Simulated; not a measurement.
# RbAl2W3: from a guess to a relaxed structure

Aim: relax a trial structure of RbAl2W3 and see where it ends.

Method: DFT PBE, scalar-relativistic, plane waves, PAW.

## 1. The system as given

Symmetry: Immm, No. 71, orthorhombic system. Conventional cell: a = 6.134 Å, b = 6.318 Å, c = 6.441 Å, α = 90.00°, β = 90.00°, γ = 90.00°. Around Rb (site symmetry mmm) lie 10 W at 3.16 to 3.62 Å and 8 Al at 3.52 to 3.53 Å. Al (site symmetry m2m) has 2 W at 1.92 Å in its first shell of neighbours. Around W (site symmetry 2mm) lie 1 W at 1.77 Å and 2 Al at 1.92 Å. W (site symmetry mmm) is surrounded by 2 W at 1.77 Å.

Coordinates:

```cif
data_structure
_symmetry_space_group_name_H-M 'Immm'
_symmetry_Int_Tables_number 71
_cell_length_a 6.1342
_cell_length_b 6.3179
_cell_length_c 6.4406
_cell_angle_alpha 90.000
_cell_angle_beta 90.000
_cell_angle_gamma 90.000
_cell_volume 249.61
loop_
_atom_site_label
_atom_site_type_symbol
_atom_site_symmetry_multiplicity
_atom_site_Wyckoff_symbol
_atom_site_fract_x
_atom_site_fract_y
_atom_site_fract_z
_atom_site_occupancy
Rb1 Rb 2 b 0.50000 0.00000 0.00000 1
Al1 Al 4 g 0.00000 0.27634 0.00000 1
W1 W 4 f 0.28832 0.00000 0.50000 1
W2 W 2 c 0.00000 0.00000 0.50000 1
```

Recipe of the guess: random cell by space group and Wyckoff sites (Immm, No. 71). Lengths come from tabulated atomic sizes and are only a guess.

## 2. Probe: one point on a coarse mesh

Input file input.yaml:

```yaml
crystal:
  lattice:
    - [-3.06709821, 3.15897172, 3.22030196]
    - [3.06709821, -3.15897172, 3.22030196]
    - [3.06709821, 3.15897172, -3.22030196]
  atoms:
    - { symbol: Rb, position: [0.0, 0.5, 0.5] }
    - { symbol: Al, position: [0.27633929, 0.0, 0.27633929] }
    - { symbol: Al, position: [0.72366071, 0.0, 0.72366071] }
    - { symbol: W, position: [0.5, 0.78831999, 0.28831999] }
    - { symbol: W, position: [0.5, 0.21168001, 0.71168001] }
    - { symbol: W, position: [0.5, 0.5, 0.0] }
basis:
  ecutwfc: 420
kpoints:
  mp_grid: { grid: [4, 4, 4] }
hamiltonian:
  xc: pbe
scf:
  occupations: { method: gaussian, width: 0.1 }
  lower_state_search: "off"
output:
  forces: true
  stress: true
  eigenvalues: true
```

Command:

```bash
$ dft run input.yaml --threads 1 --pin off --max-ram 2560MiB --backend cpu --events-out ev --progress --plain --runs-dir out
```

Log (excerpt; [...] marks lines left out):

```text
Warning: RAYON_NUM_THREADS=1 ignored (pool sized by the plan → 1); use --threads N
[...]
Pseudopotentials: kind: paw
Pseudopotential: Rb, paw, valence charge 9, recommended cutoff 420 eV (normal), Rb.paw
Pseudopotential: Al, paw, valence charge 3, recommended cutoff 420 eV (normal), Al.paw
Pseudopotential: W, paw, valence charge 14, recommended cutoff 420 eV (normal), W.paw
Functional definition: PBE
[...]
Crystal: 6 atoms, lattice volume = 124.804 Å³
Basis set: ecut = 420 eV, 2435 PW (Γ), exchange–correlation on 80×80×80 points (8 copies of the dense FFT grid, shifted against one another)
Bands: 35, of which v1, the nominal top of the filled ones, is band 29 counted from 1 (28 counted from 0)
Symmetry: 8 space group operations
[...]
SCF converged after 8 iterations
Free energy (F): -35456.498144 eV
[...]
E sigma→0 (E₀):  -35456.487005 eV
Entropy (-TS):   -0.022279 eV (-3.713 meV/atom)
Fermi energy:    11.537382 eV
[...]
--- Forces (eV/Å), atoms counted from 1 ---
  atom   1  Rb     0.00000000     0.00000000    -0.00000000
  atom   2  Al     0.00000000   -21.52983793     0.00000000
  atom   3  Al     0.00000000    21.52983793     0.00000000
  atom   4  W     16.44970064     0.00000000     0.00000000
  atom   5  W    -16.44970064     0.00000000     0.00000000
  atom   6  W      0.00000000     0.00000000     0.00000000
[...]
--- Stress (GPa, compression-positive) ---
      234.673751       0.000000       0.000000
        0.000000      80.983006       0.000000
        0.000000       0.000000       1.593069
  P = ⅓ Tr σ = 105.7499 GPa (1057.499 kbar)
--- Band table (eV; the first three rows and the last of 18) ---
[...]
```

Run time: 6.3 s. Hardware: 1 thread of Intel Xeon Platinum 8259CL at 2.50GHz (Skylake/Cascade Lake), shared host; peak memory 0.45 GiB.

The probe gives pressure 105.7 GPa, largest force 21.53 eV/Å, gap on this mesh none (metal). A guess like this is first relaxed loosely on the coarse mesh.

(Part 1 of 4 ends here.)
